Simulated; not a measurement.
## C₂H₆O₂Si, SMILES O=COC[SiH3]: energies of removing a hydrogen, step by step

Computed with the Python package of the program (0.2.0).

Notebook, run cell by cell (the value of a cell's last expression is shown):

**Cell 1**
```python
import dft as az
```

**Cell 2**
```python
def energy_of(molecule, charge=0, unpaired=0):
    calc = (
        molecule.calculation()
        .basis(gaussian="cc-pVDZ")
        .functional("r2scan")
        .accuracy("medium")
    )
    if charge:
        calc = calc.charge(charge)
    if unpaired:
        calc = calc.spin("collinear", total=unpaired)
    report = calc.run(threads=1).report
    if report["published_state_doubts"]:
        print("  doubts:", report["published_state_doubts"])
    return report["free_energy_ev"]

def without(molecule, index):
    rest = az.Crystal.molecule()
    for i, site in enumerate(molecule.cartesian_sites):
        if i != index:
            rest = rest.atom(site.symbol, site.position_ang)
    return rest
```

**Cell 3**
```python
geometry_ang = [
    ("O", [-0.3397, 0.4481, 2.2029]),
    ("C", [0.7412, 0.6103, 1.755]),
    ("O", [1.201, 0.0668, 0.6005]),
    ("C", [0.3782, -0.7418, -0.1423]),
    ("Si", [-0.8071, 0.099, -1.39]),
    ("H", [1.5404, 1.2151, 2.2401]),
    ("H", [0.9521, -1.4644, -0.6869]),
    ("H", [-0.2557, -1.341, 0.5465]),
    ("H", [-1.6738, 1.137, -0.6788]),
    ("H", [0.0097, 0.8005, -2.3809]),
    ("H", [-1.6809, -0.8867, -2.0456]),
]
geometry = az.Crystal.molecule()
for symbol, xyz in geometry_ang:
    geometry = geometry.atom(symbol, xyz)

whole = energy_of(geometry, 0)
hydrogen = energy_of(az.Crystal.molecule().atom("H", (0, 0, 0)), 0, 1)
print(f"E(molecule) = {whole:.5f} eV, E(H) = {hydrogen:.5f} eV")
for index in [5, 7, 10]:
    radical = energy_of(without(geometry, index), 0, 1)
    print(f"H{index}: homolysis {96.485332 * (radical + hydrogen - whole):.1f} kJ/mol")
    anion = energy_of(without(geometry, index), -1)
    print(f"H{index}: loss of a proton {96.485332 * (anion - whole):.1f} kJ/mol")
```
Output:
```text
E(molecule) = -14139.11187 eV, E(H) = -13.58415 eV
H5: homolysis 425.3 kJ/mol
H5: loss of a proton 1713.5 kJ/mol
H7: homolysis 424.0 kJ/mol
H7: loss of a proton 1705.4 kJ/mol
H10: homolysis 379.5 kJ/mol
H10: loss of a proton 1611.4 kJ/mol
```

What to keep in mind:
- The settings weren't tested for convergence.
- The geometry is a force-field or estimated start, not a minimum of this method, and the basis set is short of its limit. All parts are taken at fixed geometry, without zero-point energy.
- Anions want diffuse functions, which this basis lacks.
- Timing: 62 s on 1 thread of Arm Neoverse V1, with other jobs on the host, peak memory 0.27 GiB.

(Lines on the test bed's own set-up are left out of the output.)
